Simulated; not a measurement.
# LiF: a response run at many settings

This session takes LiF and sets out to vary one setting at a time.

Program: an electronic-structure code. Level of theory: DFT LDA, scalar-relativistic, plane waves, PAW. These are calculated values, not measurements.

## (1) The starting structure

The structure is cubic, space group F-43m (No. 216). The conventional cell has a = 4.255 Å, b = 4.255 Å, c = 4.255 Å, α = 90.00°, β = 90.00°, γ = 90.00°. Li (site symmetry -43m) has 4 F at 1.84 Å as nearest neighbours. Around F (site symmetry -43m) lie 4 Li at 1.84 Å.

As a file:

```xyz
2
Lattice="0.0000 2.1277 2.1277 2.1277 0.0000 2.1277 2.1277 2.1277 0.0000" Properties=species:S:1:pos:R:3 pbc="T T T"
Li    0.0000    0.0000    0.0000
F     1.0638    1.0638    1.0638
```

This is a trial structure built by rule; it need not be a known or stable form of this composition.

This is a trial structure, the zincblende prototype, and another one may lie lower.

## (2) The reference run: elastic constants

The input, input.yaml:

```yaml
crystal:
  lattice:
    - [0.0, 2.1277, 2.1277]
    - [2.1277, 0.0, 2.1277]
    - [2.1277, 2.1277, 0.0]
  atoms:
    - { symbol: Li, position: [0.0, 0.0, 0.0] }
    - { symbol: F, position: [0.25, 0.25, 0.25] }
basis:
  ecutwfc: 420
kpoints:
  mp_grid: { grid: [10, 10, 10] }
hamiltonian:
  xc: lda
scf:
  occupations: { method: fixed }
output:
  forces: true
  stress: true
  eigenvalues: true
elastic:
  mode: relaxed_ion
  stencil: two_point
```

Started as:

```
$ dft run input.yaml --threads 1 --pin off --max-ram 1228MiB --backend cpu --events-out ev --progress --plain --runs-dir out
```

The program printed, cut to the lines that bear on the results:

```text
Warning: RAYON_NUM_THREADS=1 ignored (pool sized by the plan → 1); use --threads N
[...]
Pseudopotentials: kind: paw
Pseudopotential: Li, paw, valence charge 3, recommended cutoff 420 eV (normal), Li.paw
Pseudopotential: F, paw, valence charge 7, recommended cutoff 420 eV (normal), F.paw
Functional definition: SPW92
[...]
Crystal: 2 atoms, lattice volume = 19.265 Å³
Basis set: ecut = 420 eV, 339 PW (Γ)
Bands: 9, of which v1, the nominal top of the filled ones, is band 5 counted from 1 (4 counted from 0)
Symmetry: 24 space group operations
Space group: F-43m (ITA 216), of the structure as read, at distance tolerance 2.7e-5 Å
k-points: 47 of 1000 (time reversal used)
[...]
SCF iter   1: F=—  HF=-998.596719 eV  |F-HF|=—  |Δ(HF+E_count)|=         —  Δρ=1.98e-2  dr2=5.33e-2  ethr=1.77e-3  ⟨swp⟩=3.9  Hψ=2318  notcnv=0  defer=75
[...]
relax step   1: F+E_penalty+E_count = -998.57601998 eV  Δ(F+E_penalty+E_count) = +0.000e0 eV  max|allowed force component| = 5.944e-3 eV/Å  Δτ_max = 0.0000 Å  (8 SCF iters, accepted)
[...]
relax step   1: F+E_penalty+E_count = -998.57601998 eV  Δ(F+E_penalty+E_count) = +0.000e0 eV  max|allowed force component| = 5.944e-3 eV/Å  Δτ_max = 0.0000 Å  (8 SCF iters, accepted)
[...]
relax step   2: F+E_penalty+E_count = -998.57602464 eV  Δ(F+E_penalty+E_count) = -4.665e-6 eV  max|allowed force component| = 3.345e-8 eV/Å  Δτ_max = 0.0008 Å  (7 SCF iters, accepted)
[...]
        49.203     68.074     49.203      0.000      0.000      0.000
        49.203     49.203     68.074      0.000      0.000      0.000
         0.000     -0.000     -0.000     35.677      0.000     -0.000
        -0.000     -0.000     -0.000     -0.000     35.677      0.000
         0.000     -0.000     -0.000      0.000      0.000     35.677
  reference stress σ⁰ (GPa):      2.163      2.163      2.163     -0.000      0.000      0.000
  C* (energy form; C + prestress term) asymmetry max|C*_kj − C*_jk| = 1.421e-14 GPa — a small one proves nothing (zero by symmetry where the batch's group is 432, −43m or m−3m); a large one is finite-difference/SCF noise where every solve meets its electron count
  moduli (Voigt/Reuss/Hill, GPa): K = 55.49/55.49/55.49   G = 25.18/16.89/21.03   E = 56.02   ν = 0.332
  mechanically stable: yes (min eigenvalue of sym C = 18.87 GPa)
  strain η (Voigt 11):  stress-route row diagonal C_11 = 68.07 GPa, energy-path curvature d²(F+E_count+ΔE)/dδ²/Ω₀ = 73.06 GPa
         δ    σ_11 (GPa)             F (eV)   n_scf  n_hpsi   n_pw
    -2.000e-3       2.0264        -998.5765214       6   15206    388   relax 0 steps, max|allowed force component| 4.16e-17 eV/Å
     2.000e-3       2.2987        -998.5755268       5   13993    388   relax 0 steps, max|allowed force component| 6.94e-17 eV/Å
  strain η (Voigt 23):  stress-route row diagonal C_44 = 35.68 GPa, energy-path curvature d²(F+E_count+ΔE)/dδ²/Ω₀ = 38.07 GPa
         δ    σ_23 (GPa)             F (eV)   n_scf  n_hpsi   n_pw
    -2.000e-3      -0.0714        -998.5760246       2   15369    388   relax 3 steps, max|allowed force component| 1.05e-7 eV/Å
     2.000e-3       0.0714        -998.5760246       2   15047    388   relax 2 steps, max|allowed force component| 3.35e-8 eV/Å
```

Wall time 37 s (1 thread of Arm Neoverse N1, shared host); peak memory 0.32 GiB.

The cell stands under -2.2 GPa, so these are stress–strain coefficients at that pressure.

What follows for a polycrystal (Hill averages; density 2.236 g/cm³):

| quantity | value |
| --- | --- |
| bulk modulus B | 55.5 GPa |
| shear modulus G | 21.0 GPa |
| B/G | 2.64 |
| universal anisotropy index | 2.45 |
| sound speeds v_l, v_t | 6113, 3067 m/s |
| Debye temperature Θ | 481 K |

Young's modulus by Cartesian direction:

```csv
direction,E (GPa)
"(1, 0, 0)",27
"(0, 1, 0)",27
"(0, 0, 1)",27
"(1, 1, 0)",56
"(1, 0, 1)",56
"(0, 1, 1)",56
"(1, 1, 1)",88
```

## (3) The same with k mesh 2×2×2

input.yaml: that of step 2 with these lines changed.

```diff
@@ -11,3 +11,3 @@
 kpoints:
-  mp_grid: { grid: [10, 10, 10] }
+  mp_grid: { grid: [2, 2, 2] }
 hamiltonian:
```

Started as:

```
$ dft run input.yaml --threads 1 --pin off --max-ram 1228MiB --backend cpu --events-out ev --progress --plain --runs-dir out
```

The program printed, cut to the lines that bear on the results:

```text
[...]
SCF converged after 7 iterations
Free energy (F): -998.414213 eV
[...]
E sigma→0 (E₀):  -998.414213 eV
Fermi energy:    -0.959633 eV
[...]
--- Forces (eV/Å), atoms counted from 1 ---
  atom   1  Li     0.00000000    -0.00000000     0.00000000
  atom   2  F      0.00000000    -0.00000000     0.00000000
[...]
--- Stress (GPa, compression-positive) ---
       -0.199307       0.000000      -0.000000
        0.000000      -0.199307       0.000000
       -0.000000       0.000000      -0.199307
  P = ⅓ Tr σ = -0.1993 GPa (-1.993 kbar)
--- Band table (eV) ---
  k-point 0: bands = ["-40.2548", "-19.9273", "-0.9596", "-0.9596", "-0.9596", "6.6677", "18.1263", "18.1263", "18.1263"]
[...]
--- Elastic constants: 2 strain directions × 2 members + reference (group order 24) ---
  dense FFT box of the reference and of every strained cell: 24×24×24
[...]
  moduli (Voigt/Reuss/Hill, GPa): K = 61.63/61.63/61.63   G = 35.81/27.30/31.55   E = 80.86   ν = 0.281
  mechanically stable: yes (min eigenvalue of sym C = 32.90 GPa)
  strain η (Voigt 11):  stress-route row diagonal C_11 = 83.56 GPa, energy-path curvature d²(F+E_count+ΔE)/dδ²/Ω₀ = 78.68 GPa
         δ    σ_11 (GPa)             F (eV)   n_scf  n_hpsi   n_pw
    -2.000e-3       0.0324        -998.4144709       6     635    388   relax 0 steps, max|allowed force component| 2.78e-17 eV/Å
     2.000e-3       0.3666        -998.4139061       5     524    388   relax 0 steps, max|allowed force component| 3.47e-17 eV/Å
  strain η (Voigt 23):  stress-route row diagonal C_44 = 48.72 GPa, energy-path curvature d²(F+E_count+ΔE)/dδ²/Ω₀ = 47.00 GPa
         δ    σ_23 (GPa)             F (eV)   n_scf  n_hpsi   n_pw
    -2.000e-3      -0.0974        -998.4141998       2     460    388   relax 3 steps, max|allowed force component| 4.54e-8 eV/Å
     2.000e-3       0.0974        -998.4141998       2     454    388   relax 2 steps, max|allowed force component| 8.01e-8 eV/Å
```

It took 2.8 s on 1 thread of Arm Neoverse N1, shared host; peak memory 0.26 GiB.

## (4) Changed: Berry-phase polarisation added

input.yaml: that of step 3 with these lines changed.

```diff
@@ -11,3 +11,3 @@
 kpoints:
-  mp_grid: { grid: [2, 2, 2] }
+  mp_grid: { grid: [10, 10, 10] }
 hamiltonian:
@@ -20,2 +20,3 @@
   eigenvalues: true
+  polarization: {}
 elastic:
```

Started as:

```
$ dft run input.yaml --threads 1 --pin off --max-ram 1228MiB --backend cpu --events-out ev --progress --plain --runs-dir out
```

The program printed, cut to the lines that bear on the results:

```text
[...]
NSCF: frozen V_eff on 174 k-points
NSCF: frozen V_eff on 50 k-points
SCF converged after 9 iterations
Free energy (F): -998.575982 eV
[...]
E sigma→0 (E₀):  -998.575982 eV
Fermi energy:    -1.127851 eV
[...]
--- Forces (eV/Å), atoms counted from 1 ---
  atom   1  Li     0.00000000     0.00000000     0.00000000
  atom   2  F      0.00000000    -0.00000000    -0.00000000
[...]
--- Stress (GPa, compression-positive) ---
       -2.163473      -0.000000      -0.000000
        0.000000      -2.163473       0.000000
       -0.000000       0.000000      -2.163473
  P = ⅓ Tr σ = -2.1635 GPa (-21.635 kbar)
--- Band table (eV; the first three rows and the last of 47) ---
  k-point 0: bands = ["-40.2122", "-20.0917", "-1.1279", "-1.1279", "-1.1279", "6.6181", "18.1085", "18.1085", "18.1085"]
[...]
--- Formal polarisation (Berry phase): one branch of a lattice of values; only differences between neighbouring runs are physical ---
  axis  mesh            electronic          ionic      p = total  spread (rad)  least overlap  resolved gap  δp at fixed H ≤   (phases in cycles; p mod 1; gap in eV; gap and δp judge the states as solved, not the mesh's step, its correction or the SCF's stop)
  b1    10×10×10        0.00000000     1.75000000     1.75000000      0.006116         0.9811        7.7460           1.8e-7
  b2    10×10×10       -0.00000000     1.75000000     1.75000000      0.006116         0.9811        7.7460           1.8e-7
  b3    10×10×10        0.00000000     1.75000000     1.75000000      0.006116         0.9811        7.7460           1.8e-7
  quantum along a1:   0.15619395 e/Å² =   250.250301 µC/cm²
  quantum along a2:   0.15619395 e/Å² =   250.250301 µC/cm²
  quantum along a3:   0.15619395 e/Å² =   250.250301 µC/cm²
  P = (  0.38656031,   0.38656031,   0.38656031) e/Å² = (  619.337897,   619.337897,   619.337897) µC/cm²  (mod the quanta)
```

Run time: 62 s. Hardware: 1 thread of Arm Neoverse N1, shared host; peak memory 0.33 GiB.

## (5) The same with cutoff 800 eV

input.yaml: that of step 4 with these lines changed.

```diff
@@ -9,3 +9,3 @@
 basis:
-  ecutwfc: 420
+  ecutwfc: 800
 kpoints:
@@ -20,3 +20,2 @@
   eigenvalues: true
-  polarization: {}
 elastic:
```

Started as:

```
$ dft run input.yaml --threads 1 --pin off --max-ram 1228MiB --backend cpu --events-out ev --progress --plain --runs-dir out
```

The program printed, cut to the lines that bear on the results:

```text
Warning: RAYON_NUM_THREADS=1 ignored (pool sized by the plan → 1); use --threads N
[...]
Pseudopotentials: kind: paw
Pseudopotential: Li, paw, valence charge 3, recommended cutoff 420 eV (normal), Li.paw
Pseudopotential: F, paw, valence charge 7, recommended cutoff 420 eV (normal), F.paw
Functional definition: SPW92
[...]
Crystal: 2 atoms, lattice volume = 19.265 Å³
Basis set: ecut = 800 eV, 965 PW (Γ)
Bands: 9, of which v1, the nominal top of the filled ones, is band 5 counted from 1 (4 counted from 0)
Symmetry: 24 space group operations
Space group: F-43m (ITA 216), of the structure as read, at distance tolerance 2.7e-5 Å
k-points: 47 of 1000 (time reversal used)
[...]
SCF iter   1: F=—  HF=-998.605623 eV  |F-HF|=—  |Δ(HF+E_count)|=         —  Δρ=1.94e-2  dr2=5.20e-2  ethr=1.77e-3  ⟨swp⟩=4.0  Hψ=2360  notcnv=0  defer=73
[...]
  moduli (Voigt/Reuss/Hill, GPa): K = 55.92/55.92/55.92   G = 25.43/17.17/21.30   E = 56.70   ν = 0.331
  mechanically stable: yes (min eigenvalue of sym C = 19.24 GPa)
  strain η (Voigt 11):  stress-route row diagonal C_11 = 68.75 GPa, energy-path curvature d²(F+E_count+ΔE)/dδ²/Ω₀ = 68.77 GPa
         δ    σ_11 (GPa)             F (eV)   n_scf  n_hpsi   n_pw
    -2.000e-3       2.0024        -998.5857040       6   15602    999   relax 0 steps, max|allowed force component| 4.16e-17 eV/Å
     2.000e-3       2.2774        -998.5846764       5   13686   1010   relax 0 steps, max|allowed force component| 6.94e-17 eV/Å
  strain η (Voigt 23):  stress-route row diagonal C_44 = 35.97 GPa, energy-path curvature d²(F+E_count+ΔE)/dδ²/Ω₀ = 34.90 GPa
         δ    σ_23 (GPa)             F (eV)   n_scf  n_hpsi   n_pw
    -2.000e-3      -0.0719        -998.5851986       2   15236   1000   relax 3 steps, max|allowed force component| 4.56e-8 eV/Å
     2.000e-3       0.0719        -998.5851986       2   15334   1000   relax 2 steps, max|allowed force component| 1.63e-8 eV/Å
```

Run time: 78 s. Hardware: 1 thread of Arm Neoverse N1, shared host; peak memory 0.4 GiB.

## (6) Trial: cutoff 500 eV

input.yaml: that of step 5 with these lines changed.

```diff
@@ -9,3 +9,3 @@
 basis:
-  ecutwfc: 800
+  ecutwfc: 500
 kpoints:
```

Started as:

```
$ dft run input.yaml --threads 1 --pin off --max-ram 1228MiB --backend cpu --events-out ev --progress --plain --runs-dir out
```

The program printed, cut to the lines that bear on the results:

```text
[...]
SCF converged after 9 iterations
Free energy (F): -998.583830 eV
[...]
E sigma→0 (E₀):  -998.583830 eV
Fermi energy:    -1.127964 eV
[...]
--- Forces (eV/Å), atoms counted from 1 ---
  atom   1  Li     0.00000000    -0.00000000    -0.00000000
  atom   2  F      0.00000000    -0.00000000     0.00000000
[...]
--- Stress (GPa, compression-positive) ---
       -2.139368       0.000000      -0.000000
       -0.000000      -2.139368       0.000000
       -0.000000       0.000000      -2.139368
  P = ⅓ Tr σ = -2.1394 GPa (-21.394 kbar)
--- Band table (eV; the first three rows and the last of 47) ---
  k-point 0: bands = ["-40.2122", "-20.0894", "-1.1280", "-1.1280", "-1.1280", "6.6188", "18.1082", "18.1082", "18.1082"]
[...]
--- Elastic constants: 2 strain directions × 2 members + reference (group order 24) ---
[...]
  moduli (Voigt/Reuss/Hill, GPa): K = 55.93/55.93/55.93   G = 25.42/17.16/21.29   E = 56.68   ν = 0.331
  mechanically stable: yes (min eigenvalue of sym C = 19.24 GPa)
  strain η (Voigt 11):  stress-route row diagonal C_11 = 68.76 GPa, energy-path curvature d²(F+E_count+ΔE)/dδ²/Ω₀ = 68.80 GPa
         δ    σ_11 (GPa)             F (eV)   n_scf  n_hpsi   n_pw
    -2.000e-3       2.0017        -998.5843276       6   15498    531   relax 0 steps, max|allowed force component| 4.86e-17 eV/Å
     2.000e-3       2.2767        -998.5832990       4   13141    531   relax 0 steps, max|allowed force component| 6.94e-17 eV/Å
  strain η (Voigt 23):  stress-route row diagonal C_44 = 35.95 GPa, energy-path curvature d²(F+E_count+ΔE)/dδ²/Ω₀ = 34.91 GPa
         δ    σ_23 (GPa)             F (eV)   n_scf  n_hpsi   n_pw
    -2.000e-3      -0.0719        -998.5838215       2   14974    531   relax 3 steps, max|allowed force component| 5.07e-8 eV/Å
     2.000e-3       0.0719        -998.5838215       2   15012    531   relax 2 steps, max|allowed force component| 5.32e-8 eV/Å
```

Wall time 42 s (1 thread of Arm Neoverse N1, shared host); peak memory 0.34 GiB.

## (7) The same with cutoff 350 eV

input.yaml: that of step 6 with these lines changed.

```diff
@@ -9,3 +9,3 @@
 basis:
-  ecutwfc: 500
+  ecutwfc: 350
 kpoints:
```

Started as:

```
$ dft run input.yaml --threads 1 --pin off --max-ram 1228MiB --backend cpu --events-out ev --progress --plain --runs-dir out
```

The program printed, cut to the lines that bear on the results:

```text
Warning: basis.ecutwfc = 350 eV is below the records' recommended 420 eV, and the density's cutoff is lower with it unless basis.ecutrho_ratio is high enough to keep the records' density cutoff: compare with a run at a higher cutoff
Warning: RAYON_NUM_THREADS=1 ignored (pool sized by the plan → 1); use --threads N
[...]
Pseudopotentials: kind: paw
Pseudopotential: Li, paw, valence charge 3, recommended cutoff 420 eV (normal), Li.paw
Pseudopotential: F, paw, valence charge 7, recommended cutoff 420 eV (normal), F.paw
Functional definition: SPW92
[...]
Crystal: 2 atoms, lattice volume = 19.265 Å³
Basis set: ecut = 350 eV, 283 PW (Γ)
Bands: 9, of which v1, the nominal top of the filled ones, is band 5 counted from 1 (4 counted from 0)
Symmetry: 24 space group operations
Space group: F-43m (ITA 216), of the structure as read, at distance tolerance 2.7e-5 Å
k-points: 47 of 1000 (time reversal used)
[...]
  moduli (Voigt/Reuss/Hill, GPa): K = 54.63/54.63/54.63   G = 25.41/16.58/20.99   E = 55.83   ν = 0.330
  mechanically stable: yes (min eigenvalue of sym C = 18.27 GPa)
  strain η (Voigt 11):  stress-route row diagonal C_11 = 66.81 GPa, energy-path curvature d²(F+E_count+ΔE)/dδ²/Ω₀ = 65.81 GPa
         δ    σ_11 (GPa)             F (eV)   n_scf  n_hpsi   n_pw
    -2.000e-3       2.1449        -998.4472002       6   15118    302   relax 0 steps, max|allowed force component| 4.86e-17 eV/Å
     2.000e-3       2.4122        -998.4460222       7   15677    302   relax 0 steps, max|allowed force component| 6.94e-17 eV/Å
  strain η (Voigt 23):  stress-route row diagonal C_44 = 36.26 GPa, energy-path curvature d²(F+E_count+ΔE)/dδ²/Ω₀ = 38.55 GPa
         δ    σ_23 (GPa)             F (eV)   n_scf  n_hpsi   n_pw
    -2.000e-3      -0.0725        -998.4467072       2   14736    302   relax 3 steps, max|allowed force component| 1.55e-7 eV/Å
     2.000e-3       0.0725        -998.4467072       2   14737    302   relax 2 steps, max|allowed force component| 1.32e-8 eV/Å
```

Run time: 29 s. Hardware: 1 thread of Arm Neoverse N1, shared host; peak memory 0.31 GiB.

## (8) Changed: occupations gaussian, width 0.005 eV

input.yaml: that of step 7 with these lines changed.

```diff
@@ -9,3 +9,3 @@
 basis:
-  ecutwfc: 350
+  ecutwfc: 420
 kpoints:
@@ -15,3 +15,3 @@
 scf:
-  occupations: { method: fixed }
+  occupations: { method: gaussian, width: 0.005 }
 output:
```

Started as:

```
$ dft run input.yaml --threads 1 --pin off --max-ram 1228MiB --backend cpu --events-out ev --progress --plain --runs-dir out
```

The program printed, cut to the lines that bear on the results:

```text
[...]
SCF converged after 9 iterations
Free energy (F): -998.575982 eV
[...]
E sigma→0 (E₀):  -998.575982 eV
Fermi energy:    2.745148 eV
[...]
--- Forces (eV/Å), atoms counted from 1 ---
  atom   1  Li     0.00000000    -0.00000000    -0.00000000
  atom   2  F      0.00000000    -0.00000000    -0.00000000
[...]
--- Stress (GPa, compression-positive) ---
       -2.163473       0.000000      -0.000000
       -0.000000      -2.163473       0.000000
       -0.000000       0.000000      -2.163473
  P = ⅓ Tr σ = -2.1635 GPa (-21.635 kbar)
--- Band table (eV; the first three rows and the last of 47) ---
  k-point 0: bands = ["-40.2122", "-20.0917", "-1.1279", "-1.1279", "-1.1279", "6.6181", "18.1085", "18.1085", "18.1085"]
[...]
--- Elastic constants: 2 strain directions × 2 members + reference (group order 24) ---
[...]
  moduli (Voigt/Reuss/Hill, GPa): K = 55.49/55.49/55.49   G = 25.18/16.89/21.03   E = 56.02   ν = 0.332
  mechanically stable: yes (min eigenvalue of sym C = 18.87 GPa)
  strain η (Voigt 11):  stress-route row diagonal C_11 = 68.07 GPa, energy-path curvature d²(F+E_count+ΔE)/dδ²/Ω₀ = 73.06 GPa
         δ    σ_11 (GPa)             F (eV)   n_scf  n_hpsi   n_pw
    -2.000e-3       2.0264        -998.5765214       6   16688    388   relax 0 steps, max|allowed force component| 4.86e-17 eV/Å
     2.000e-3       2.2987        -998.5755268       5   15447    388   relax 0 steps, max|allowed force component| 7.63e-17 eV/Å
  strain η (Voigt 23):  stress-route row diagonal C_44 = 35.68 GPa, energy-path curvature d²(F+E_count+ΔE)/dδ²/Ω₀ = 38.07 GPa
         δ    σ_23 (GPa)             F (eV)   n_scf  n_hpsi   n_pw
    -2.000e-3      -0.0714        -998.5760246       2   16665    388   relax 3 steps, max|allowed force component| 1.17e-7 eV/Å
     2.000e-3       0.0714        -998.5760246       2   16704    388   relax 2 steps, max|allowed force component| 3.10e-8 eV/Å
```

Wall time 41 s (1 thread of Arm Neoverse N1, shared host); peak memory 0.33 GiB.

## (9) Cost and shift, setting by setting

The elastic coefficients (GPa), the largest shift from the reference and the CPU time:

| setting | C11 | C12 | C44 | largest shift (GPa) | CPU time |
| --- | --- | --- | --- | --- | --- |
| reference settings | 68.1 | 49.2 | 35.7 | 0 | 37 s |
| k mesh 2×2×2 | 83.6 | 50.7 | 48.7 | 15.5 | 2.7 s |
| Berry-phase polarisation added | 68.1 | 49.2 | 35.7 | 0.0 | 62 s |
| cutoff 800 eV | 68.8 | 49.5 | 36.0 | 0.7 | 78 s |
| cutoff 500 eV | 68.8 | 49.5 | 36.0 | 0.7 | 42 s |
| cutoff 350 eV | 66.8 | 48.5 | 36.3 | 1.3 | 28 s |
| occupations gaussian, width 0.005 eV | 68.1 | 49.2 | 35.7 | 0.0 | 41 s |

## (10) Summary of results

| quantity | value |
| --- | --- |
| C11, C12, C44 (relaxed-ion) | 68, 49, 36 GPa |
| B, G, E (Hill) (relaxed-ion) | 55, 21, 56 GPa |
| Poisson ratio (relaxed-ion) | 0.33 |
| Debye temperature | 481 K |
| settings tried | 6 |
| without a result | 0 |
| largest shift | 15.5 GPa (k mesh 2×2×2) |

**Reading.** The tensor is positive definite (least eigenvalue 19 GPa), so the crystal resists every homogeneous strain. The setting that moves the result most is this one: k mesh 2×2×2, by 15.5 GPa. Finer settings test the reference itself: cutoff 500 eV shifts it by 0.7 GPa. 
